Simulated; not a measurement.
# YbNi2B2C (I4/mmm): from the first guess to the electronic structure, part 2 of 4

What volume does YbNi2B2C (I4/mmm) take, and is it a metal or an insulator at this level? The pressure is brought towards zero step by step, and the electronic structure follows.

DFT PBE+U (U_eff = 6 eV on Yb 4f), scalar-relativistic, plane waves, PAW. The steps go on from the part before.

## Step 4: Shape and atoms relaxed at this volume (PBE+U, 8×8×8 mesh)

Input file input.yaml:

```yaml
crystal:
  lattice:
    - [-1.7435, 1.7435, 5.3215]
    - [1.7435, -1.7435, 5.3215]
    - [1.7435, 1.7435, -5.3215]
  atoms:
    - { symbol: Yb, position: [0.5, 0.5, 0.0] }
    - { symbol: Ni, position: [0.75, 0.25, 0.5], spin: 0.05 }
    - { symbol: Ni, position: [0.25, 0.75, 0.5], spin: 0.05 }
    - { symbol: B, position: [0.1425, 0.1425, 0.0] }
    - { symbol: B, position: [0.8575, 0.8575, 0.0] }
    - { symbol: C, position: [0.0, 0.0, 0.0] }
basis:
  ecutwfc: 420
  ecutrho_ratio: 4
kpoints:
  mp_grid: { grid: [8, 8, 8] }
hamiltonian:
  xc: pbe
  hubbard: { sites: [{ species: Yb, l: f, u_eff: 6.0 }] }
scf:
  occupations: { method: gaussian, width: 0.05 }
  lower_state_search: "off"
output:
  forces: true
  stress: true
  eigenvalues: true
  populations: true
magnetization:
  spin_polarized: true
relax:
  f_tol: 0.04
  max_steps: 40
  cell: { stress_tol: 0.4, fix: [volume] }
checkpoint:
  read: start.run
  write: ck
  compress: false
  write_wavefunctions: false
  write_every: 100000
```

It reads its starting density from start.run, saved by an earlier run on this cell.

Started as:

```console
dft run input.yaml --threads 4 --pin off --max-ram 10240MiB --backend cpu --events-out ev --progress --plain --runs-dir out
```

Standard output:

```text
Warning: checkpoint.read: spin seed differs: saved 00806132905b…, current 07166a003b11…; the loaded state replaces the seed-built initial guess (but the starting_ns of a DFT+U solve that opens without the state's occupation matrices), so the run may converge into the producing seed's basin, or, where the symmetry group that follows from this deck's starting moments and starting_ns does not hold the saved magnetisation, lose that magnetisation at its first build. Where atoms have moved since the state was saved, this difference can also decide whether moments are moved with them. A self-consistent run of this deck without the state starts from its starting moments and, under a DFT+U term, its starting_ns
Warning: RAYON_NUM_THREADS=4 ignored (pool sized by the plan → 4); use --threads N
basis.fft_grid_basis auto: the FFT boxes are laid along the combinations [[1, 0, 1], [0, 1, 1], [0, 0, 1]] of the cell's own vectors, 3.487, 3.487 and 5.865 Å long. The dense box has 24×24×40 points. Along the cell's own vectors, as sized, it would have 40×40×40, 2.78 times as many. Of the 16 symmetry operations that the crystal satisfies within crystal.symmetry.tolerance (time reversal apart; of a slab, those that keep its plane) the dense box along the cell's own vectors carries 16, and the one as laid loses 12 of those. basis.fft_grid_basis: typed keeps the cell's own vectors: state it where this run's energies or levels are differenced outside the engine with another run's, or held beside a run that keeps those vectors.
Yb: projections on atomic orbitals take those of the free atom [Kr 4d10] 4f14 5s2 5p6 5d0 6s2, of charge +0.00 (hamiltonian.pseudopotentials.projection_atoms); the dataset's partial waves leave at most 1.5e-4 of an orbital's norm unspanned inside its sphere
Ni: projections on atomic orbitals take those of the free atom [Ne] 3s2 3p6 3d8 4s2, of charge +0.00 (hamiltonian.pseudopotentials.projection_atoms); the dataset's partial waves leave at most 1.6e-6 of an orbital's norm unspanned inside its sphere
B: projections on atomic orbitals take those of the free atom [He] 2s2 2p1, of charge +0.00 (hamiltonian.pseudopotentials.projection_atoms); the dataset's partial waves leave at most 3.0e-9 of an orbital's norm unspanned inside its sphere
C: projections on atomic orbitals take those of the free atom [He] 2s2 2p2, of charge +0.00 (hamiltonian.pseudopotentials.projection_atoms); the dataset's partial waves leave at most 3.7e-9 of an orbital's norm unspanned inside its sphere
[... 11 set-up lines as earlier in the session ...]
Crystal: 6 atoms, lattice volume = 64.705 Å³
Basis set: ecut = 420 eV, 1257 PW (Γ), FFT grids on a1+a3, a2+a3, a3, exchange–correlation on 48×48×80 points (8 copies of the dense FFT grid, shifted against one another)
Bands: 43, of which v1, the nominal top of the filled ones, is band 35 counted from 1 (34 counted from 0)
[... 2 set-up lines as earlier in the session ...]
Magnetic group: BNS 139.531 (UNI 1191), of the structure as read, at distance tolerance 4.0e-5 Å
k-points: 59 of 512
[... 10 set-up lines as earlier in the session ...]
Stability of the state it starts from, as read at its close in the collinear treatment: not read negative (Ritz values of 1 − χ₀K, real part plus size of imaginary part, from 1.0 to 1.4, by its mixing steps under the symmetry group of the SCF that read it); its run was given moments
Starting moments: Σ|m| = 0.1 μB on 2 of 6 sites; this step starts from the density that it was given
[... 2 set-up lines as earlier in the session ...]
iter 1 solved again at ethr=2.69e-9 eV; its pass at ethr=3.10e-3 eV (dr2=1.88e-6 eV) is discarded
SCF iter   1: F=—  HF=-26038.951509 eV  |F-HF|=—  |Δ(HF+E_count)|=         —  Δρ=1.37e-6 (↑1.37e-6 ↓1.37e-6)  dr2=6.49e-9  dr2_m=1.30e-15  M=-0.000 μB ∫|m|=0.000 μB  β_m=0.30  ethr=2.69e-9  ⟨swp⟩=5.6  Hψ=42629  notcnv=0
preconditioner: auto → Kerker (q_TF=auto, 2.764 Å⁻¹)  [metal: Δε(μ)=0.029 eV  Ē_g=9.730 eV  σ=0.050 eV  W_gap=0.32  n_scr=24 (ndim 8)  ℏωp=33.3 eV  f_vac=0.000  D(μ)=2.16/eV (n_scr^D=12)]
spin=Collinear: Kerker preconditioning applied to the charge; magnetization (m = ρ↑ − ρ↓) channel mixes plain (no charge-response kernel on spin).
SCF iter   2: F=-26038.951508 eV  HF=-26038.951508 eV  |F-HF|=3.70e-9  |Δ(HF+E_count)|=   4.52e-7  Δρ=1.61e-6 (↑1.61e-6 ↓1.61e-6)  dr2=6.95e-9  dr2_m=1.16e-15  M=-0.000 μB ∫|m|=0.000 μB  ethr=9.28e-12  ⟨swp⟩=7.5  Hψ=22889  notcnv=0
WARN: the starting moments were not kept: the SCF closed with an absolute magnetisation of 2.5e-8 μB, where they sum to 0.1 μB in size (2 sites). That is at most 0.1 of that sum. Measured as dr2_m measures the in/out step, that magnetisation stands 2.1e-16 eV from none, at or under the dr2_threshold of 1.0e-7 eV: it is no larger than a step whose dr2_m would equal this threshold. The system may hold no moment; this SCF shows only that its start led to no more than that. This SCF took its magnetisation from a saved state (the deck's checkpoint.read, a session's seed or a resume), or from the single point or search that the run made first, and not from the starting moments. Where the run's atoms have moved since that state, how it is taken is a key of its own (checkpoint.density_extrapolation: follow_atoms, where typed, takes the whole of its magnetisation to them with its atoms, but for some exceptions; the density_extrapolation keyword of a session's seed is the same key). To be rid of a resumed run's state, run its deck in a fresh run directory. To be rid of the state of a single point that the run made first, give starting moments in the input or, where a deck that gives them still makes one, type scf.lower_state_search: off. To try another start, run it without that state.
SCF 1 converged in 2 iterations: F = -26038.951508 eV  dr2 = 6.95e-9
relax step   1: F+E_penalty+E_count = -26038.95150824 eV  Δ(F+E_penalty+E_count) = +0.000e0 eV  max|allowed force component| = 8.286e-1 eV/Å  Δτ_max = 0.0000 Å  P = +1.042 GPa  Ω = 64.705 Å³  fix = [volume]  reactions: volume +1.042 GPa  (2 SCF iters, dr2 threshold 1.00e-7 eV, accepted)
[... 18 lines left out ...]
relax step   2: F+E_penalty+E_count = -26039.04071492 eV  Δ(F+E_penalty+E_count) = -8.921e-2 eV  max|allowed force component| = 2.678e-1 eV/Å  Δτ_max = 0.0074 Å  P = +1.726 GPa  Ω = 64.705 Å³  energy of the carried Pulay correction = +2.603e-17 eV  fix = [volume]  reactions: volume +1.726 GPa  (10 SCF iters, dr2 threshold 6.00e-7 eV, accepted)
[... 20 lines left out ...]
relax step   3: F+E_penalty+E_count = -26039.06354691 eV  Δ(F+E_penalty+E_count) = -2.283e-2 eV  max|allowed force component| = 9.251e-2 eV/Å  Δτ_max = 0.0151 Å  P = +2.457 GPa  Ω = 64.705 Å³  energy of the carried Pulay correction = +1.770e-15 eV  fix = [volume]  reactions: volume +2.457 GPa  (12 SCF iters, dr2 threshold 6.00e-7 eV, accepted)
[... 12 lines left out ...]
relax step   4: F+E_penalty+E_count = -26039.06409582 eV  Δ(F+E_penalty+E_count) = -5.489e-4 eV  max|allowed force component| = 9.490e-3 eV/Å  Δτ_max = 0.0004 Å  P = +2.329 GPa  Ω = 64.705 Å³  energy of the carried Pulay correction = +1.119e-15 eV  fix = [volume]  reactions: volume +2.329 GPa  (7 SCF iters, dr2 threshold 6.00e-7 eV, accepted)
[... 14 lines left out ...]
relax step   5: F+E_penalty+E_count = -26039.06521802 eV  Δ(F+E_penalty+E_count) = -1.122e-3 eV  max|allowed force component| = 8.192e-3 eV/Å  Δτ_max = 0.0000 Å  P = +2.346 GPa  Ω = 64.705 Å³  fix = [volume]  reactions: volume +2.346 GPa  stress off target by 1.99e-2 GPa on what of the cell is left free  SCF on the basis re-selected at this cell (its energy is not comparable with the rows above)  (8 SCF iters)
basis re-selected at this cell: Δ(F+E_penalty+E_count) = -1.122e-3 eV, ΔP = +0.017 GPa vs the last step (what re-selecting the basis moved, of the pressure what is left beyond the Pulay correction that the steps carried, after the strain that the cell walked since its last selection, with what the two solves' SCF thresholds leave and, on support functions, any second-order correction that the steps lacked; it is no measure of the basis error at this ecutwfc). This SCF's stress stands 1.99e-2 GPa from its target on what of the cell is left free (relax.cell.stress_tol is 4.00e-1 GPa) and its largest allowed force component is 8.19e-3 eV/Å (relax.f_tol is 4.00e-2 eV/Å): within both
SCF converged after 8 iterations
Magnetization: 0.0000 μB (35.0000 up, 35.0000 down)
Absolute magnetization: 0.0000 μB (∫|ρ↑−ρ↓|, with the PAW one-centre terms)
Spin contamination: 0.0000 ħ² per cell (⟨S²⟩ above its minimum at these occupations)
Per-site moments (μB) at R_I (Å): [(-2.59740639612773e-10, 1.0388080082755007), (1.2009260742401843e-9, 0.8581321643589512), (1.2009260517648776e-9, 0.8581321643589512), (2.1013165991398846e-11, 0.6084988394674746), (2.1013252399710306e-11, 0.6084988394674746), (-5.502696904636875e-10, 0.6084988394674746)]
Free energy (F): -26039.065218 eV
Harris-Foulkes:  -26039.065218 eV  (|F-HF|=2.72e-9)
Internal energy: -26039.062607 eV  (E = F + TS)
E sigma→0 (E₀):  -26039.063913 eV
Entropy (-TS):   -0.002611 eV (-0.435 meV/atom)
Fermi energy:    15.151317 eV
--- Per-component energies (eV) ---
  E_band       = -496.455614
  E_kinetic    = 1114.222882
  E_local      = -13727.268721  (includes V_loc(G=0)·N_el)
  E_nonlocal   = 1870.529221
  E_hartree    = 5898.525256
  E_xc         = -449.171900
  E_vxc        = -563.211548  (∫ρ·V_xc dr)
  E_hubbard    = 0.477405  (on-site DFT+U / exact-exchange correction)
  E_vhub       = -40.560119  (the Hubbard potential's part of the band-sum identity)
  E_paw        = -10870.349886  (= ΣΔE_a)
  E_vpaw       = -947.225268  (= ΣTr[D̂ρ^β])
  E_aug_tail   = 0.001046  (compensation charges beyond the density's cutoff)
  E_ewald      = -9876.027910
  E_smearing   = -0.002611  (= −TS)
  E_closure    = 0.000000  (closes the sum)
  Σ components = -26039.065218   (vs F -26039.065218, Δ=0.00e0)
--- Forces (eV/Å), atoms counted from 1 ---
  atom   1  Yb    -0.00000000     0.00000000     0.00000000
  atom   2  Ni     0.00000000     0.00000000     0.00000000
  atom   3  Ni     0.00000000     0.00000000     0.00000000
  atom   4  B      0.00000000     0.00000000     0.00819191
  atom   5  B      0.00000000    -0.00000000    -0.00819191
  atom   6  C      0.00000000     0.00000000     0.00000000
  max |Σ_I F_I| component: 3.90e-18 eV/Å
--- Stress (GPa, compression-positive) ---
        2.355753       0.000000       0.000000
        0.000000       2.355753      -0.000000
       -0.000000       0.000000       2.325872
  P = ⅓ Tr σ = 2.3458 GPa (23.458 kbar)
--- Band table (eV; the first three rows and the last of 118) ---
  k-point 0 ↑: bands = ["-88.3559", "-88.3366", "-48.8550", "-48.8550", "-48.7611", "-48.7611", "-48.6241", "-48.6039", "-34.4584", "-7.0853", "-6.8780", "-6.8780", "1.8118", "6.6209", "6.7300", "10.0683", "11.0456", "11.0456", "11.6812", "12.8103", "12.9818", "12.9818", "13.2910", "13.3822", "13.3822", "13.8665", "13.9133", "13.9697", "13.9697", "14.0231", "14.1053", "14.6587", "14.7700", "14.7700", "15.1361", "15.1361", "16.0440", "16.4533", "20.3422", "21.1459", "21.5891", "21.6699", "22.3857"]
[... 3 lines left out ...]
Occupation matrices written to <dir>
--- Relaxed structure (4 steps of the walk, 4 accepted, 1 SCFs on fresh bases) ---
  F+E_penalty+E_count = -26039.06521802 eV   max|allowed force component| = 8.192e-3 eV/Å   (the final SCF, on the basis selected at the relaxed cell)
  cell:  # Å, volume = 64.7050 Å³
    - [-1.7807228775818127, 1.7807228775818127, 5.101352022447726]
    - [1.7807228775818127, -1.7807228775818127, 5.101352022447726]
    - [1.7807228775818127, 1.7807228775818127, -5.101352022447726]
  atoms:
    - { symbol: Yb, position: [0.5, 0.5, -2.0969978110653497e-33] }
    - { symbol: Ni, position: [0.75, 0.25, 0.5] }
    - { symbol: Ni, position: [0.25, 0.75, 0.5] }
    - { symbol: B, position: [0.14458409214343218, 0.14458409214343218, 8.488663019434106e-34] }
    - { symbol: B, position: [0.8554159078565678, 0.8554159078565678, 5.417981314069181e-34] }
    - { symbol: C, position: [8.48916480695865e-22, 8.489164806955473e-22, -2.8753034555817504e-34] }
--- Löwdin populations: 6 sites ---
  site symbol       q [e]    m [muB]
     0     Yb     23.8678     0.0000
     1     Ni     17.2811     0.0000
     2     Ni     17.2811     0.0000
     3      B      3.5014     0.0000
     4      B      3.5014     0.0000
     5      C      4.3081    -0.0000
  spilling = 0.003703 (of n_electrons = 70.000000)
```

It took 32 s on 4 threads of Arm Neoverse V2, shared host; peak memory 0.74 GiB.

Step by step:

```tsv
step	energy from step 1 (meV/atom)	largest force component (eV/Å)	pressure (GPa)	volume (Å³/atom)
1	0.0	0.829	1.04	10.784
2	-14.9	0.268	1.73	10.784
3	-18.7	0.093	2.46	10.784
4	-18.8	0.009	2.33	10.784
5	-19.0	0.008	2.35	10.784
```

Step 1 is the start. Step 5 repeats the geometry before it on a plane-wave basis chosen anew for the final cell, which shifts the energy by -0.2 meV/atom.

This gives: volume 10.784 Å³/atom, pressure 2.35 GPa, a metal on this mesh, no moment left.

## Step 5: Volume 10.953 Å³/atom, shape and atoms relaxed (PBE+U, 8×8×8 mesh)

Input file input.yaml:

```yaml
crystal:
  lattice:
    - [-1.7899575858, 1.7899575858, 5.1278072886]
    - [1.7899575858, -1.7899575858, 5.1278072886]
    - [1.7899575858, 1.7899575858, -5.1278072886]
  atoms:
    - { symbol: Yb, position: [0.5, 0.5, 0.0] }
    - { symbol: Ni, position: [0.75, 0.25, 0.5], spin: 0.05 }
    - { symbol: Ni, position: [0.25, 0.75, 0.5], spin: 0.05 }
    - { symbol: B, position: [0.1445840921, 0.1445840921, 0.0] }
    - { symbol: B, position: [0.8554159079, 0.8554159079, 0.0] }
    - { symbol: C, position: [0.0, 0.0, 0.0] }
basis:
  ecutwfc: 420
  ecutrho_ratio: 4
kpoints:
  mp_grid: { grid: [8, 8, 8] }
hamiltonian:
  xc: pbe
  hubbard:
    sites:
      - { species: Yb, l: f, u_eff: 6.0, starting_ns: start.occupation_matrices }
    ns_hold: { iters: 6 }
scf:
  occupations: { method: gaussian, width: 0.05 }
  lower_state_search: "off"
output:
  forces: true
  stress: true
  eigenvalues: true
  populations: true
magnetization:
  spin_polarized: true
relax:
  f_tol: 0.01
  max_steps: 40
  cell: { stress_tol: 0.1, fix: [volume] }
```

The open shells start from the occupation matrices of the run at the neighbouring geometry (file start.occupation_matrices).

Started as:

```console
dft run input.yaml --threads 4 --pin off --max-ram 10240MiB --backend cpu --events-out ev --progress --plain --runs-dir out
```

Standard output, cut to the lines that bear on the results:

```text
Warning: RAYON_NUM_THREADS=4 ignored (pool sized by the plan → 4); use --threads N
[...]
Yb: projections on atomic orbitals take those of the free atom [Kr 4d10] 4f14 5s2 5p6 5d0 6s2, of charge +0.00 (hamiltonian.pseudopotentials.projection_atoms); the dataset's partial waves leave at most 1.5e-4 of an orbital's norm unspanned inside its sphere
Ni: projections on atomic orbitals take those of the free atom [Ne] 3s2 3p6 3d8 4s2, of charge +0.00 (hamiltonian.pseudopotentials.projection_atoms); the dataset's partial waves leave at most 1.6e-6 of an orbital's norm unspanned inside its sphere
[...]
WARN: the starting moments were not kept: the SCF closed with an absolute magnetisation of 3.2e-6 μB, where they sum to 0.1 μB in size (2 sites). That is at most 0.1 of that sum. Measured as dr2_m measures the in/out step, that magnetisation stands 8.4e-12 eV from none, at or under the [...]
    - { symbol: Ni, position: [0.24999999999999997, 0.75, 0.49999999999999994] }
    - { symbol: B, position: [0.144403655253018, 0.144403655253018, -1.2938172191022875e-36] }
    - { symbol: B, position: [0.8555963447469822, 0.8555963447469822, 1.2018826766484322e-35] }
    - { symbol: C, position: [-3.523930442601568e-21, -3.5239304426015765e-21, -9.500496032309815e-36] }
--- Löwdin populations: 6 sites ---
  site symbol       q [e]    m [muB]
     0     Yb     23.8560    -0.0000
     1     Ni     17.2843    -0.0000
     2     Ni     17.2843    -0.0000
     3      B      3.5020     0.0000
     4      B      3.5020     0.0000
     5      C      4.3112     0.0000
  spilling = 0.003718 (of n_electrons = 70.000000)
```

Wall time 31 s (4 threads of Arm Neoverse V2, shared host); peak memory 0.73 GiB.

Relaxation path:

```tsv
step	energy from step 1 (meV/atom)	largest force component (eV/Å)	pressure (GPa)	volume (Å³/atom)
1	0.0	0.111	-0.37	10.953
2	-0.1	0.057	-0.31	10.953
3	-0.1	0.004	-0.23	10.953
4	-0.1	0.004	-0.22	10.953
```

Step 1 is the start. Step 4 repeats the geometry before it on a plane-wave basis chosen anew for the final cell, which leaves the energy as it was.

This gives: volume 10.953 Å³/atom, pressure -0.22 GPa, a metal on this mesh, no moment left.

## Step 6: The same volume on a finer mesh, shape and atoms relaxed

Input file input.yaml:

```yaml
crystal:
  lattice:
    - [-1.7911675172, 1.7911675172, 5.1208819738]
    - [1.7911675172, -1.7911675172, 5.1208819738]
    - [1.7911675172, 1.7911675172, -5.1208819738]
  atoms:
    - { symbol: Yb, position: [0.5, 0.5, 0.0] }
    - { symbol: Ni, position: [0.75, 0.25, 0.5], spin: 0.05 }
    - { symbol: Ni, position: [0.25, 0.75, 0.5], spin: 0.05 }
    - { symbol: B, position: [0.1444036553, 0.1444036553, 0.0] }
    - { symbol: B, position: [0.8555963447, 0.8555963447, 0.0] }
    - { symbol: C, position: [0.0, 0.0, 0.0] }
basis:
  ecutwfc: 420
  ecutrho_ratio: 4
kpoints:
  mp_grid: { grid: [16, 16, 16] }
hamiltonian:
  xc: pbe
  hubbard: { sites: [{ species: Yb, l: f, u_eff: 6.0 }] }
scf:
  occupations: { method: gaussian, width: 0.05 }
  lower_state_search: "off"
output:
  forces: true
  stress: true
  eigenvalues: true
  populations: true
magnetization:
  spin_polarized: true
relax:
  f_tol: 0.01
  max_steps: 40
  cell: { stress_tol: 0.1, fix: [volume] }
checkpoint:
  read: start.run
  write: ck
  compress: false
  write_wavefunctions: false
  write_every: 100000
```

It reads its starting density from start.run, saved by an earlier run on this cell.

Started as:

```console
dft run input.yaml --threads 4 --pin off --max-ram 10240MiB --backend cpu --events-out ev --progress --plain --runs-dir out
```

Standard output, cut to the lines that bear on the results:

```text
Warning: checkpoint.read: spin seed differs: saved bdebd8284419…, current 07166a003b11…; the loaded state replaces the seed-built initial guess (but the starting_ns of a DFT+U solve that opens without the state's occupation matrices), so the run may converge into the producing seed's [...]
Warning: RAYON_NUM_THREADS=4 ignored (pool sized by the plan → 4); use --threads N
[...]
Yb: projections on atomic orbitals take those of the free atom [Kr 4d10] 4f14 5s2 5p6 5d0 6s2, of charge +0.00 (hamiltonian.pseudopotentials.projection_atoms); the dataset's partial waves leave at most 1.5e-4 of an orbital's norm unspanned inside its sphere
[...]
WARN: the starting moments were not kept: the SCF closed with an absolute magnetisation of 2.0e-8 μB, where they sum to 0.1 μB in size (2 sites). That is at most 0.1 of that sum. Measured as dr2_m measures the in/out step, that magnetisation stands 1.0e-16 eV from none, at or under the [...]
  atoms:
    - { symbol: Yb, position: [0.5000000000000001, 0.5000000000000001, 1.0092179065985421e-35] }
    - { symbol: Ni, position: [0.75, 0.25000000000000006, 0.5] }
    - { symbol: Ni, position: [0.25000000000000006, 0.75, 0.5] }
    - { symbol: B, position: [0.14447407362776657, 0.14447407362776657, -3.990913623472656e-36] }
    - { symbol: B, position: [0.8555259263722338, 0.8555259263722338, 1.0734806766175634e-35] }
    - { symbol: C, position: [-1.7643480459561053e-21, -1.7643480459561027e-21, 1.2600435927438627e-36] }
--- Löwdin populations: 6 sites ---
  site symbol       q [e]    m [muB]
     0     Yb     23.8553     0.0000
     1     Ni     17.2865    -0.0000
     2     Ni     17.2865    -0.0000
     3      B      3.5010    -0.0000
     4      B      3.5010    -0.0000
     5      C      4.3112     0.0000
  spilling = 0.003693 (of n_electrons = 70.000000)
```

It took 97 s on 4 threads of Arm Neoverse V2, shared host; peak memory 2.2 GiB.

Step by step:

```tsv
step	energy from step 1 (meV/atom)	largest force component (eV/Å)	pressure (GPa)	volume (Å³/atom)
1	0.0	0.003	-0.21	10.953
2	0.0	0.006	-0.20	10.953
3	0.0	0.006	-0.20	10.953
```

Step 1 is the start. Step 3 repeats the geometry before it on a plane-wave basis chosen anew for the final cell, which leaves the energy as it was. The run keeps the 16 symmetry operations that it found, so it can't reach a distortion that breaks them.

Read off: volume 10.953 Å³/atom, pressure -0.20 GPa, metallic, no moment left.

[end of part 2 of 4]
